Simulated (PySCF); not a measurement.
# Pt⁺: excitation energy in x2c-TZVPPall

Aim: the excitation energy of platinum from differences of total energies, at each level of theory, and how far each lands from the tabulated value where there is one.

Method: unrestricted determinants in a Gaussian basis, no spin-orbit coupling in the energies. Code: PySCF 2.14.0.

### Step 1. What is computed

- Element: platinum (Z = 78)
- Basis: x2c-TZVPPall
- Hamiltonian: the spin-free X2C one-electron Hamiltonian (Gaussian nucleus)
- State 1: Pt⁺: [Xe] 4f14 5d8 6p1, one real determinant (an excited configuration)
- Needed too, but not shown: Pt⁺ [Xe] 4f14 5d9 (2D)
- Methods: UHF, LDA, PBE, PBE0, r2SCAN, PBEsol, LC-wPBE, MN15, MP2
- Core shells frozen in the correlated runs: valence: [Xe] 4f14; valence and next inner shell: [Kr] 4d10 4f14 (for Pt⁺)

The outer shells:

Pt+ [Xe] 4f14 5d8 6p1
```
[Xe] core
4f [↑↓][↑↓][↑↓][↑↓][↑↓][↑↓][↑↓]
5d [↑↓][↑↓][↑↓][↑ ][↑ ]
6p [↑ ][  ][  ]
```

One driver process ran all states and methods and kept the integrals in memory. Each run is shown as the PySCF script that is equivalent to it; the logs are those of the runs themselves. The driver starts from symmetry-adapted Hartree-Fock orbitals, holds the occupation by maximum overlap and uses a logarithmic radial grid for functionals, so a plain start would take other cycles.

The integrals over 97 functions and the set-up took 13 s of CPU time.

### Step 2. Pt⁺ [Xe] 4f14 5d8 6p1

#### UHF

Contents of input.py:

```python
from pyscf import gto, scf, dft, mp, cc
import basis_set_exchange as bse
mol = gto.M(atom="Pt 0 0 0", charge=1, spin=3, symmetry="D2h",
            basis=gto.basis.parse(bse.get_basis("x2c-TZVPPall", elements=["Pt"], fmt="nwchem")),
            nucmod="G")
mf = scf.UHF(mol).sfx2c1e()
mf.irrep_nelec = {'Ag': (11, 9), 'B1g': (3, 3), 'B2g': (3, 3), 'B3g': (3, 3), 'Au': (1, 1), 'B1u': (6, 6), 'B2u': (7, 6), 'B3u': (6, 6)}
mf.kernel()
```

Output:

```text
damping factor = 0
level_shift factor = 0
DIIS = <class 'pyscf.scf.diis.CDIIS'>
diis_start_cycle = 1
diis_space = 10
diis_damp = 0
SCF conv_tol = 1e-09
SCF conv_tol_grad = None
number electrons alpha = 40  beta = 37
cycle= 1 E= -18409.6167899828  delta_E= -0.00693  |g|= 0.03  |ddm|= 0.0678
cycle= 2 E= -18409.6170949219  delta_E= -0.000305  |g|= 0.00714  |ddm|= 0.0181
cycle= 3 E= -18409.6171589956  delta_E= -6.41e-05  |g|= 0.00328  |ddm|= 0.0139
cycle= 4 E= -18409.6171770273  delta_E= -1.8e-05  |g|= 0.00229  |ddm|= 0.00692
cycle= 5 E= -18409.6171992677  delta_E= -2.22e-05  |g|= 0.000635  |ddm|= 0.0159
cycle= 6 E= -18409.6172009373  delta_E= -1.67e-06  |g|= 0.000156  |ddm|= 0.00518
cycle= 7 E= -18409.6172009665  delta_E= -2.92e-08  |g|= 2.66e-05  |ddm|= 0.000593
cycle= 8 E= -18409.6172009671  delta_E= -5.68e-10  |g|= 3.79e-06  |ddm|= 4.51e-05
converged SCF energy = -18409.6172009671  <S^2> = 3.7531031  2S+1 = 4.0015512
```

It used 2.5 s of CPU time after the integrals (shared host).

The occupied shells:

| shell | electrons | mean orbital energy (eV) | spread (eV) | rms radius (bohr) |
| --- | --- | --- | --- | --- |
| 1s α | 1 | -78834.1 | 0 | 0.0194 |
| 1s β | 1 | -78834.0 | 0 | 0.0194 |
| 2s α | 1 | -14008.7 | 0 | 0.0782 |
| 2s β | 1 | -14008.4 | 0 | 0.0782 |
| 2p α | 3 | -12188.6 | 0.013 | 0.0716 |
| 2p β | 3 | -12188.3 | 0.018 | 0.0716 |
| 3s α | 1 | -3368.3 | 0 | 0.199 |
| 3s β | 1 | -3368.3 | 0 | 0.199 |
| 3p α | 3 | -2827.2 | 0.005 | 0.202 |
| 3p β | 3 | -2827.1 | 0.036 | 0.202 |
| 3d α | 5 | -2214.7 | 0.129 | 0.185 |
| 3d β | 5 | -2214.5 | 0.385 | 0.185 |
| 4s α | 1 | -770.44 | 0 | 0.441 |
| 4s β | 1 | -770.09 | 0 | 0.441 |
| 4p α | 3 | -589.19 | 0.012 | 0.469 |
| 4p β | 3 | -588.82 | 0.086 | 0.469 |
| 4d α | 5 | -359.90 | 0.360 | 0.503 |
| 4d β | 5 | -359.37 | 0.832 | 0.503 |
| 5s α | 1 | -134.62 | 0 | 1.02 |
| 5s β | 1 | -131.80 | 0 | 1.02 |
| 4f α | 7 | -105.03 | 0.427 | 0.565 |
| 4f β | 7 | -104.67 | 0.146 | 0.565 |
| 5p α | 3 | -84.926 | 0.081 | 1.18 |
| 5p β | 3 | -80.883 | 0.318 | 1.18 |
| 5d α | 5 | -25.013 | 1.256 | 1.69 |
| 5d β | 3 | -23.230 | 0.369 | 1.69 |
| 6p α | 1 | -10.482 | 0 | 3.93 |

⟨S²⟩ = 3.753, ⟨L²⟩ = 14.05.

Spin-orbit constants on these orbitals (cm⁻¹; bare nucleus, screened nucleus, mean field): 5d 5526, 4818, n/a; 6p 4539, 4423, n/a. To first order in LS coupling the lowest level has J = 11/2 and lies 0.622 eV below the centre of the term.

⟨L²⟩ = 14.05 against 20 for a pure G term, so this real determinant mixes terms. Spin-orbit coupling, absent here, splits the open shell strongly.

#### LDA

input.py differs from the last one in:

```diff
@@ -5,3 +5,3 @@
             nucmod="G")
-mf = scf.UHF(mol).sfx2c1e()
+mf = dft.UKS(mol, xc="LDA,VWN").sfx2c1e()
 mf.irrep_nelec = {'Ag': (11, 9), 'B1g': (3, 3), 'B2g': (3, 3), 'B3g': (3, 3), 'Au': (1, 1), 'B1u': (6, 6), 'B2u': (7, 6), 'B3u': (6, 6)}
```

Output:

```text
damping factor = 0
level_shift factor = 0
DIIS = <class 'pyscf.scf.diis.CDIIS'>
diis_start_cycle = 1
diis_space = 10
diis_damp = 0
SCF conv_tol = 1e-09
SCF conv_tol_grad = None
number electrons alpha = 40  beta = 37
XC functionals = LDA,VWN
    P. A. M. Dirac.,  Math. Proc. Cambridge Philos. Soc. 26, 376 (1930)
    F. Bloch.,  Z. Phys. 57, 545 (1929)
    S. H. Vosko, L. Wilk, and M. Nusair.,  Can. J. Phys. 58, 1200 (1980)
cycle= 1 E= -18403.7668494981  delta_E= -0.0367  |g|= 0.307  |ddm|= 0.442
cycle= 2 E= -18403.7626884791  delta_E= 0.00416  |g|= 0.337  |ddm|= 0.228
cycle= 3 E= -18403.773276798  delta_E= -0.0106  |g|= 0.0268  |ddm|= 0.146
cycle= 4 E= -18403.7734220416  delta_E= -0.000145  |g|= 0.00144  |ddm|= 0.0173
cycle= 5 E= -18403.7734227916  delta_E= -7.5e-07  |g|= 0.000111  |ddm|= 0.00127
cycle= 6 E= -18403.7734227955  delta_E= -3.89e-09  |g|= 1.34e-05  |ddm|= 0.000132
cycle= 7 E= -18403.7734227955  delta_E= -2.55e-11  |g|= 5.87e-07  |ddm|= 1.77e-05
converged SCF energy = -18403.7734227955  <S^2> = 3.7502559  2S+1 = 4.000128
```

It used 4.4 s of CPU time after the integrals (shared host).

#### PBE

input.py differs from the last one in:

```diff
@@ -5,3 +5,3 @@
             nucmod="G")
-mf = dft.UKS(mol, xc="LDA,VWN").sfx2c1e()
+mf = dft.UKS(mol, xc="PBE").sfx2c1e()
 mf.irrep_nelec = {'Ag': (11, 9), 'B1g': (3, 3), 'B2g': (3, 3), 'B3g': (3, 3), 'Au': (1, 1), 'B1u': (6, 6), 'B2u': (7, 6), 'B3u': (6, 6)}
```

Output:

```text
damping factor = 0
level_shift factor = 0
DIIS = <class 'pyscf.scf.diis.CDIIS'>
diis_start_cycle = 1
diis_space = 10
diis_damp = 0
SCF conv_tol = 1e-09
SCF conv_tol_grad = None
number electrons alpha = 40  beta = 37
XC functionals = PBE
    J. P. Perdew, K. Burke, and M. Ernzerhof.,  Phys. Rev. Lett. 77, 3865 (1996)
    J. P. Perdew, K. Burke, and M. Ernzerhof.,  Phys. Rev. Lett. 78, 1396 (1997)
    J. P. Perdew, K. Burke, and M. Ernzerhof.,  Phys. Rev. Lett. 77, 3865 (1996)
    J. P. Perdew, K. Burke, and M. Ernzerhof.,  Phys. Rev. Lett. 78, 1396 (1997)
cycle= 1 E= -18415.1802084232  delta_E= -0.0313  |g|= 0.273  |ddm|= 0.388
cycle= 2 E= -18415.1769585543  delta_E= 0.00325  |g|= 0.302  |ddm|= 0.209
cycle= 3 E= -18415.1854861481  delta_E= -0.00853  |g|= 0.0216  |ddm|= 0.13
cycle= 4 E= -18415.1855858287  delta_E= -9.97e-05  |g|= 0.000786  |ddm|= 0.0142
cycle= 5 E= -18415.1855860706  delta_E= -2.42e-07  |g|= 0.000106  |ddm|= 0.000796
cycle= 6 E= -18415.1855860743  delta_E= -3.69e-09  |g|= 1.06e-05  |ddm|= 0.00012
cycle= 7 E= -18415.1855860743  delta_E= -3.64e-11  |g|= 9.2e-07  |ddm|= 1.22e-05
converged SCF energy = -18415.1855860743  <S^2> = 3.750524  2S+1 = 4.000262
```

It used 8 s of CPU time after the integrals (shared host).

#### PBE0

input.py differs from the last one in:

```diff
@@ -5,3 +5,3 @@
             nucmod="G")
-mf = dft.UKS(mol, xc="PBE").sfx2c1e()
+mf = dft.UKS(mol, xc="PBE0").sfx2c1e()
 mf.irrep_nelec = {'Ag': (11, 9), 'B1g': (3, 3), 'B2g': (3, 3), 'B3g': (3, 3), 'Au': (1, 1), 'B1u': (6, 6), 'B2u': (7, 6), 'B3u': (6, 6)}
```

Output:

```text
damping factor = 0
level_shift factor = 0
DIIS = <class 'pyscf.scf.diis.CDIIS'>
diis_start_cycle = 1
diis_space = 10
diis_damp = 0
SCF conv_tol = 1e-09
SCF conv_tol_grad = None
number electrons alpha = 40  beta = 37
XC functionals = PBE0
    C. Adamo and V. Barone.,  J. Chem. Phys. 110, 6158 (1999)
    M. Ernzerhof and G. E. Scuseria.,  J. Chem. Phys. 110, 5029 (1999)
cycle= 1 E= -18414.9513874951  delta_E= -0.0195  |g|= 0.165  |ddm|= 0.277
cycle= 2 E= -18414.9513019762  delta_E= 8.55e-05  |g|= 0.149  |ddm|= 0.124
cycle= 3 E= -18414.9531334802  delta_E= -0.00183  |g|= 0.0123  |ddm|= 0.06
cycle= 4 E= -18414.9531607864  delta_E= -2.73e-05  |g|= 0.000638  |ddm|= 0.00907
cycle= 5 E= -18414.9531611449  delta_E= -3.59e-07  |g|= 0.000104  |ddm|= 0.00194
cycle= 6 E= -18414.9531611588  delta_E= -1.38e-08  |g|= 2.41e-05  |ddm|= 0.000398
cycle= 7 E= -18414.95316116  delta_E= -1.28e-09  |g|= 5.46e-06  |ddm|= 0.000121
cycle= 8 E= -18414.9531611601  delta_E= -9.09e-11  |g|= 8.26e-07  |ddm|= 4.07e-05
converged SCF energy = -18414.9531611601  <S^2> = 3.7509065  2S+1 = 4.0004532
```

CPU time 9.8 s on a shared host, the integrals not counted.

#### r2SCAN

input.py differs from the last one in:

```diff
@@ -5,3 +5,3 @@
             nucmod="G")
-mf = dft.UKS(mol, xc="PBE0").sfx2c1e()
+mf = dft.UKS(mol, xc="R2SCAN").sfx2c1e()
 mf.irrep_nelec = {'Ag': (11, 9), 'B1g': (3, 3), 'B2g': (3, 3), 'B3g': (3, 3), 'Au': (1, 1), 'B1u': (6, 6), 'B2u': (7, 6), 'B3u': (6, 6)}
```

Output:

```text
damping factor = 0
level_shift factor = 0
DIIS = <class 'pyscf.scf.diis.CDIIS'>
diis_start_cycle = 1
diis_space = 10
diis_damp = 0
SCF conv_tol = 1e-09
SCF conv_tol_grad = None
number electrons alpha = 40  beta = 37
XC functionals = R2SCAN
    J. W. Furness, A. D. Kaplan, J. Ning, J. P. Perdew, and J. Sun.,  J. Phys. Chem. Lett. 11, 8208-8215 (2020)
    J. W. Furness, A. D. Kaplan, J. Ning, J. P. Perdew, and J. Sun.,  J. Phys. Chem. Lett. 11, 9248-9248 (2020)
    J. W. Furness, A. D. Kaplan, J. Ning, J. P. Perdew, and J. Sun.,  J. Phys. Chem. Lett. 11, 8208-8215 (2020)
    J. W. Furness, A. D. Kaplan, J. Ning, J. P. Perdew, and J. Sun.,  J. Phys. Chem. Lett. 11, 9248-9248 (2020)
cycle= 1 E= -18415.2318610864  delta_E= -0.024  |g|= 0.217  |ddm|= 0.319
cycle= 2 E= -18415.231210748  delta_E= 0.00065  |g|= 0.21  |ddm|= 0.151
cycle= 3 E= -18415.2347660177  delta_E= -0.00356  |g|= 0.0201  |ddm|= 0.0847
cycle= 4 E= -18415.2348483846  delta_E= -8.24e-05  |g|= 0.000781  |ddm|= 0.014
cycle= 5 E= -18415.2348491291  delta_E= -7.44e-07  |g|= 0.000169  |ddm|= 0.00348
cycle= 6 E= -18415.2348491439  delta_E= -1.48e-08  |g|= 2.42e-05  |ddm|= 0.00041
cycle= 7 E= -18415.2348491442  delta_E= -2.62e-10  |g|= 3.37e-06  |ddm|= 5.71e-05
converged SCF energy = -18415.2348491442  <S^2> = 3.751588  2S+1 = 4.0007939
```

CPU time 16 s on a shared host, the integrals not counted.

#### PBEsol

input.py differs from the last one in:

```diff
@@ -5,3 +5,3 @@
             nucmod="G")
-mf = dft.UKS(mol, xc="R2SCAN").sfx2c1e()
+mf = dft.UKS(mol, xc="PBEsol").sfx2c1e()
 mf.irrep_nelec = {'Ag': (11, 9), 'B1g': (3, 3), 'B2g': (3, 3), 'B3g': (3, 3), 'Au': (1, 1), 'B1u': (6, 6), 'B2u': (7, 6), 'B3u': (6, 6)}
```

Output:

```text
damping factor = 0
level_shift factor = 0
DIIS = <class 'pyscf.scf.diis.CDIIS'>
diis_start_cycle = 1
diis_space = 10
diis_damp = 0
SCF conv_tol = 1e-09
SCF conv_tol_grad = None
number electrons alpha = 40  beta = 37
XC functionals = PBEsol
    J. P. Perdew, A. Ruzsinszky, G. I. Csonka, O. A. Vydrov, G. E. Scuseria, L. A. Constantin, X. Zhou, and K. Burke.,  Phys. Rev. Lett. 100, 136406 (2008)
    J. P. Perdew, A. Ruzsinszky, G. I. Csonka, O. A. Vydrov, G. E. Scuseria, L. A. Constantin, X. Zhou, and K. Burke.,  Phys. Rev. Lett. 100, 136406 (2008)
cycle= 1 E= -18409.5934633115  delta_E= -0.0329  |g|= 0.293  |ddm|= 0.407
cycle= 2 E= -18409.5900431658  delta_E= 0.00342  |g|= 0.318  |ddm|= 0.217
cycle= 3 E= -18409.5992596238  delta_E= -0.00922  |g|= 0.0247  |ddm|= 0.136
cycle= 4 E= -18409.5993866301  delta_E= -0.000127  |g|= 0.000908  |ddm|= 0.0161
cycle= 5 E= -18409.5993869543  delta_E= -3.24e-07  |g|= 0.000114  |ddm|= 0.000847
cycle= 6 E= -18409.5993869584  delta_E= -4.17e-09  |g|= 1.19e-05  |ddm|= 0.000136
cycle= 7 E= -18409.5993869585  delta_E= -6.55e-11  |g|= 1.1e-06  |ddm|= 1.61e-05
converged SCF energy = -18409.5993869585  <S^2> = 3.750502  2S+1 = 4.000251
```

It used 7.9 s of CPU time after the integrals (shared host).

#### LC-wPBE

input.py differs from the last one in:

```diff
@@ -5,3 +5,3 @@
             nucmod="G")
-mf = dft.UKS(mol, xc="PBEsol").sfx2c1e()
+mf = dft.UKS(mol, xc="LC_WPBE").sfx2c1e()
 mf.irrep_nelec = {'Ag': (11, 9), 'B1g': (3, 3), 'B2g': (3, 3), 'B3g': (3, 3), 'Au': (1, 1), 'B1u': (6, 6), 'B2u': (7, 6), 'B3u': (6, 6)}
```

Output:

```text
damping factor = 0
level_shift factor = 0
DIIS = <class 'pyscf.scf.diis.CDIIS'>
diis_start_cycle = 1
diis_space = 10
diis_damp = 0
SCF conv_tol = 1e-09
SCF conv_tol_grad = None
number electrons alpha = 40  beta = 37
XC functionals = LC_WPBE
    O. A. Vydrov and G. E. Scuseria.,  J. Chem. Phys. 125, 234109 (2006)
cycle= 1 E= -18414.9139840124  delta_E= -0.0285  |g|= 0.232  |ddm|= 0.285
cycle= 2 E= -18414.9148640124  delta_E= -0.00088  |g|= 0.192  |ddm|= 0.166
cycle= 3 E= -18414.9175796184  delta_E= -0.00272  |g|= 0.0133  |ddm|= 0.071
cycle= 4 E= -18414.9176530494  delta_E= -7.34e-05  |g|= 0.00309  |ddm|= 0.0209
cycle= 5 E= -18414.9176855713  delta_E= -3.25e-05  |g|= 0.00131  |ddm|= 0.0184
cycle= 6 E= -18414.9176949748  delta_E= -9.4e-06  |g|= 0.000548  |ddm|= 0.0104
cycle= 7 E= -18414.9176977981  delta_E= -2.82e-06  |g|= 7.35e-05  |ddm|= 0.0059
cycle= 8 E= -18414.9176978201  delta_E= -2.2e-08  |g|= 8.1e-06  |ddm|= 0.000643
cycle= 9 E= -18414.9176978203  delta_E= -1.71e-10  |g|= 1.04e-06  |ddm|= 4.83e-05
converged SCF energy = -18414.9176978203  <S^2> = 3.7510131  2S+1 = 4.0005065
```

It used 24 s of CPU time after the integrals (shared host).

#### MN15

input.py differs from the last one in:

```diff
@@ -5,3 +5,3 @@
             nucmod="G")
-mf = dft.UKS(mol, xc="LC_WPBE").sfx2c1e()
+mf = dft.UKS(mol, xc="MN15").sfx2c1e()
 mf.irrep_nelec = {'Ag': (11, 9), 'B1g': (3, 3), 'B2g': (3, 3), 'B3g': (3, 3), 'Au': (1, 1), 'B1u': (6, 6), 'B2u': (7, 6), 'B3u': (6, 6)}
```

Output:

```text
damping factor = 0
level_shift factor = 0
DIIS = <class 'pyscf.scf.diis.CDIIS'>
diis_start_cycle = 1
diis_space = 10
diis_damp = 0
SCF conv_tol = 1e-09
SCF conv_tol_grad = None
number electrons alpha = 40  beta = 37
XC functionals = MN15
    H. S. Yu, X. He, S. L. Li, and D. G. Truhlar.,  Chem. Sci. 7, 5032-5051 (2016)
    H. S. Yu, X. He, S. L. Li, and D. G. Truhlar.,  Chem. Sci. 7, 5032-5051 (2016)
cycle= 1 E= -18427.5726517752  delta_E= -0.129  |g|= 0.516  |ddm|= 0.58
cycle= 2 E= -18427.5712000396  delta_E= 0.00145  |g|= 0.457  |ddm|= 0.317
cycle= 3 E= -18427.5861384344  delta_E= -0.0149  |g|= 0.0428  |ddm|= 0.177
cycle= 4 E= -18427.5863894217  delta_E= -0.000251  |g|= 0.00745  |ddm|= 0.0298
cycle= 5 E= -18427.5864011562  delta_E= -1.17e-05  |g|= 0.000329  |ddm|= 0.00483
cycle= 6 E= -18427.5864013895  delta_E= -2.33e-07  |g|= 7.6e-05  |ddm|= 0.00196
cycle= 7 E= -18427.5864014101  delta_E= -2.06e-08  |g|= 2.59e-05  |ddm|= 0.000484
cycle= 8 E= -18427.5864014135  delta_E= -3.42e-09  |g|= 5.17e-06  |ddm|= 0.00023
cycle= 9 E= -18427.5864014136  delta_E= -9.82e-11  |g|= 4.41e-07  |ddm|= 4.67e-05
converged SCF energy = -18427.5864014136  <S^2> = 3.7509123  2S+1 = 4.0004561
```

CPU time 21 s on a shared host, the integrals not counted.

#### MP2 (valence)

input.py differs from the last one in:

```diff
@@ -5,4 +5,5 @@
             nucmod="G")
-mf = dft.UKS(mol, xc="MN15").sfx2c1e()
+mf = scf.UHF(mol).sfx2c1e()
 mf.irrep_nelec = {'Ag': (11, 9), 'B1g': (3, 3), 'B2g': (3, 3), 'B3g': (3, 3), 'Au': (1, 1), 'B1u': (6, 6), 'B2u': (7, 6), 'B3u': (6, 6)}
 mf.kernel()
+mp.UMP2(mf, frozen=34).kernel()
```

This step left no log, only its results.

It used 0.97 s of CPU time after the integrals (shared host).

With 9 electrons correlated, the MP2 correlation energy is -0.21004 hartree (-0.07787 same spin, -0.13217 opposite spin); the SCS form gives -0.18456. Largest pairs of shells: 5d-5d -0.1843, 5d-6p -0.0257, 6p-6p 0.0000.

### Step 3. Pt⁺ [Xe] 4f14 5d8 6p1, continued

#### MP2 (valence and next inner shell)

input.py: that of step 2 with these lines changed.

```diff
@@ -8,2 +8,2 @@
 mf.kernel()
-mp.UMP2(mf, frozen=34).kernel()
+mp.UMP2(mf, frozen=30).kernel()
```

The driver printed no log here.

It used 1.3 s of CPU time after the integrals (shared host).

With 17 electrons correlated, the MP2 correlation energy is -0.43806 hartree (-0.14581 same spin, -0.29225 opposite spin); the SCS form gives -0.39930. Largest pairs of shells: 5d-5d -0.1843, 5p-5d -0.1395, 5p-5p -0.0406, 5d-6p -0.0257, 5s-5d -0.0218.

Radial density 4πr²ρ of Pt⁺ at UHF, without picture-change correction:

| r (bohr) | density | spin density |
| --- | --- | --- |
| 0.000354 | 4.04 | 0.000 |
| 0.000595 | 8.15 | 0.000 |
| 0.00100 | 16.0 | 0.000 |
| 0.00168 | 30.2 | 0.000 |
| 0.00283 | 53.2 | -0.001 |
| 0.00476 | 83.6 | -0.001 |
| 0.00801 | 109 | -0.001 |
| 0.0135 | 108 | 0.000 |
| 0.0227 | 94.9 | 0.003 |
| 0.0381 | 128 | 0.014 |
| 0.0641 | 137 | 0.076 |
| 0.108 | 117 | 0.160 |
| 0.181 | 119 | -0.006 |
| 0.305 | 76.2 | 0.242 |
| 0.513 | 63.9 | 0.017 |
| 0.864 | 22.0 | 0.859 |
| 1.45 | 9.92 | 1.480 |
| 2.44 | 1.74 | 0.606 |
| 4.11 | 0.316 | 0.267 |
| 6.91 | 0.0260 | 0.026 |
| 11.6 | 8.78e-05 | 0.000 |

### Step 4. Differences of total energies

Excitation energy: Pt⁺ [Xe] 4f14 5d9 (2D) → Pt⁺ [Xe] 4f14 5d8 6p1 (high-spin determinant).

| method | value (eV) |
| --- | --- |
| UHF | 6.575 |
| LDA | 7.786 |
| PBE | 7.489 |
| PBE0 | 7.444 |
| r2SCAN | 7.331 |
| PBEsol | 7.568 |
| LC-wPBE | 7.509 |
| MN15 | 7.552 |
| MP2 (valence) | 7.629 |
| SCS-MP2 (valence) | 7.693 |
| MP2 (valence and next inner shell) | 7.698 |
| SCS-MP2 (valence and next inner shell) | 7.667 |

A first-order spin-orbit estimate (lowest level to lowest level, LS coupling) adds -0.065 eV. The determinant of Pt+ mixes LS terms, which raises its energy at the Hartree-Fock and MP2 levels.

The differences also use runs on Pt⁺ [Xe] 4f14 5d9 (2D), which are not shown here.

### Step 5. Results

```
                                  quantity                                                   value
excitation energy, Pt⁺ → [Xe] 4f14 5d8 6p1  UHF 6.575, MP2 (valence and next inner shell) 7.698 eV
```

The methods span 1.211 eV, from UHF (6.575) to LDA (7.786). No reference value is at hand in this session. All values hold for this basis alone; no basis-set limit was taken.
